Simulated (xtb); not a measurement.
# C3H4AlBr (SMILES [Br][AlH][CH]1C=C1): GFN2-xTB

Aim: the vertical ionisation energy of C3H4AlBr at GFN2-xTB, from 2 runs. 

Program for the calculation: xtb 6.7.1 later snapshot.

**1. Starting point**

C3H4AlBr: 9 atoms, total charge 0, spin state singlet. As SMILES, `[Br][AlH][CH]1C=C1`. The shape comes from GFN2-xTB, which is rough for such elements, and wasn't checked as a minimum. This is one conformer, not always the lowest.

Bond lengths: Br1–Al2 2.254 Å, Al2–C3 1.974 Å, C3–C4 1.537 Å, C3–C5 1.536 Å, C4–C5 1.290 Å, Al2–H6 1.535 Å, C3–H7 1.102 Å, C4–H8 1.062 Å, C5–H9 1.062 Å. Some angles: Br1–Al2–C3 121.9°, Al2–C3–C4 120.7°, Al2–C3–C5 120.8°, C4–C3–C5 49.6°, C3–C4–C5 65.2°, C3–C5–C4 65.2°, Br1–Al2–H6 114.8°, C3–Al2–H6 123.3°, Al2–C3–H7 118.8°, C4–C3–H7 114.2°.

**2. Energy and gradient at GFN2-xTB**

Input file detailed.inp:

```
$chrg 0
$spin 0
$end
```

Input file coord:

```
$coord
     -3.569617060373      3.629426892218     -2.781034348567  br
      0.369195792968      2.803125246964     -1.385698372666  al
      1.187352718625     -0.328944626514      0.469256791267  c
     -0.299653871582     -2.773947875599     -0.022317665532  c
     -0.818043542089     -1.667626613199      2.086446614199  c
      2.330637024023      4.850549016689     -1.994190184795  h
      3.145279059088     -0.633662964110      1.110251892740  h
     -0.539630192148     -4.291095597494     -1.314663567641  h
     -1.805519928512     -1.587842376217      3.831948840994  h
$end
```

The run is started by

```
xtb coord --json --gfn 2 --grad -I detailed.inp > xtb.out
```

What it wrote:

```text
* xtb version 6.7.1
[...]
          :  # basis functions                  36          :
[...]
          :  # electrons                        26          :
[...]
          :  Hamiltonian                  GFN2-xTB          :
[...]
          :  net charge                          0          :
          :  unpaired electrons                  0          :
[...]
   *** convergence criteria satisfied after 16 iterations ***
[...]
         ::                     SUMMARY                     ::
         :::::::::::::::::::::::::::::::::::::::::::::::::::::
         :: total energy             -13.562167414200 Eh    ::
         :: gradient norm              0.000815378752 Eh/a0 ::
         :: HOMO-LUMO gap              3.905354304226 eV    ::
         ::.................................................::
         :: SCC energy               -13.737706535330 Eh    ::
         :: -> isotropic ES            0.032037614415 Eh    ::
         :: -> anisotropic ES         -0.000128875134 Eh    ::
         :: -> anisotropic XC         -0.006365569197 Eh    ::
         :: -> dispersion             -0.005752523438 Eh    ::
         :: repulsion energy           0.175539121131 Eh    ::
         :: add. restraining           0.000000000000 Eh    ::
         :: total charge               0.000000000000 e     ::
         :::::::::::::::::::::::::::::::::::::::::::::::::::::
[...]
        13        2.0000           -0.3790560             -10.3146 (HOMO)
        14                         -0.2355369              -6.4093 (LUMO)
[...]
     #   Z          covCN         q      C6AA      α(0)
     1  35          0.793    -0.194   190.017    22.224
     2  13          2.531     0.366    95.088    19.999
     3   6          3.710    -0.131    23.163     6.878
     4   6          2.890    -0.020    28.507     8.754
     5   6          2.890    -0.020    28.504     8.753
     6   1          0.884    -0.155     7.952     4.414
     7   1          0.923     0.027     2.626     2.534
     8   1          0.927     0.063     2.168     2.302
     9   1          0.927     0.063     2.166     2.302
[...]
molecular dipole:
                 x           y           z       tot (Debye)
 q only:        0.272      -0.679       0.425
   full:        1.215      -0.998       0.822       4.510
molecular quadrupole (traceless):
[...]
          | TOTAL ENERGY              -13.562167414200 Eh   |
          | GRADIENT NORM               0.000815378752 Eh/α |
          | HOMO-LUMO GAP               3.905354304226 eV   |
           -------------------------------------------------
[...]
```

Standard error:

```text
normal termination of xtb
```

Wall time 0.034 s (1 thread of Arm Neoverse N1, shared host).

**3. The doublet cation: the energy at GFN2-xTB**

Input file xcontrol:

```
$scc
   broydamp=0.1
$end
```

Input file struc.xyz:

```xyz
9
C3H4AlBr
Br    -1.88896     1.92061    -1.47166
Al     0.19537     1.48335    -0.73328
C      0.62832    -0.17407     0.24832
C     -0.15857    -1.46791    -0.01181
C     -0.43289    -0.88247     1.10410
H      1.23332     2.56680    -1.05528
H      1.66441    -0.33532     0.58752
H     -0.28556    -2.27075    -0.69569
H     -0.95544    -0.84025     2.02778
```

The run is started by

```
xtb struc.xyz --cma --wbo --scc --input xcontrol --gfn 2 --chrg 1 --uhf 1 --parallel 1 | tee xtb.out
```

What it wrote:

```text
* xtb version 6.7.1
[...]
          :  # basis functions                  36          :
[...]
          :  # electrons                        25          :
[...]
          :  Hamiltonian                  GFN2-xTB          :
[...]
          :  net charge                          1          :
          :  unpaired electrons                  1          :
[...]
   *** convergence criteria satisfied after 27 iterations ***
[...]
         ::                     SUMMARY                     ::
         :::::::::::::::::::::::::::::::::::::::::::::::::::::
         :: total energy             -13.070237585603 Eh    ::
         :: gradient norm              0.077976122302 Eh/a0 ::
         :: HOMO-LUMO gap              3.869345018953 eV    ::
         ::.................................................::
         :: SCC energy               -13.245776706738 Eh    ::
         :: -> isotropic ES            0.126589362473 Eh    ::
         :: -> anisotropic ES         -0.012279001350 Eh    ::
         :: -> anisotropic XC          0.002565053256 Eh    ::
         :: -> dispersion             -0.004788770235 Eh    ::
         :: repulsion energy           0.175539121135 Eh    ::
         :: add. restraining           0.000000000000 Eh    ::
         :: total charge               1.000000000000 e     ::
         :::::::::::::::::::::::::::::::::::::::::::::::::::::
[...]
        13        1.0461           -0.6014771             -16.3670 (HOMO)
        14                         -0.4592812             -12.4977 (LUMO)
[...]
     #   Z          covCN         q      C6AA      α(0)
     1  35          0.793    -0.026   185.320    21.948
     2  13          2.531     0.462    92.964    19.775
     3   6          3.710    -0.059    21.781     6.670
     4   6          2.890     0.048    26.910     8.505
     5   6          2.890     0.049    26.907     8.504
     6   1          0.884     0.008     2.931     2.680
     7   1          0.923     0.184     1.186     1.703
     8   1          0.927     0.167     1.282     1.771
     9   1          0.927     0.167     1.282     1.770
[...]
molecular dipole:
                 x           y           z       tot (Debye)
 q only:       -0.618       0.015      -0.002
   full:       -0.229      -0.353      -0.002       1.071
molecular quadrupole (traceless):
[...]
          | TOTAL ENERGY              -13.070237585603 Eh   |
          | GRADIENT NORM               0.077976122302 Eh/α |
          | HOMO-LUMO GAP               3.869345018953 eV   |
           -------------------------------------------------
[...]
```

Standard error:

```text
normal termination of xtb
```

It took 0.038 s on 1 thread of Arm Neoverse N1, shared host.

**4. Outcome**

Level: GFN2-xTB.

| quantity | value |
| --- | --- |
| singlet C3H4AlBr: total energy | -13.56217 Eh |
| singlet C3H4AlBr: dipole moment | 4.51 D |
| singlet C3H4AlBr: HOMO energy | -10.31 eV |
| singlet C3H4AlBr: LUMO energy | -6.41 eV |
| singlet C3H4AlBr: HOMO–LUMO gap | 3.91 eV |
| singlet C3H4AlBr: dispersion energy | -15.10 kJ/mol |
| singlet C3H4AlBr: largest force on an atom | 0.023 eV/Å |
| singlet C3H4AlBr: mean polarisability (D4 model) | 78.2 bohr³ |
| doublet cation: total energy | -13.07024 Eh |
| doublet cation: HOMO energy (partly filled) | -16.37 eV |
| doublet cation: LUMO energy | -12.50 eV |
| doublet cation: dispersion energy | -12.57 kJ/mol |
| doublet cation: mean polarisability (D4 model) | 73.3 bohr³ |
| vertical ionisation energy (to the doublet cation) | 13.386 eV |

The vertical ionisation energy comes to 13.39 eV (309 kcal/mol). xTB total energies overstate such differences by several eV unless an empirical shift is taken off; none is applied here. Mulliken charges (singlet C3H4AlBr) run from -0.19 on Br1 to +0.37 on Al2. Mulliken charges (doublet cation) run from -0.06 on C3 to +0.46 on Al2.
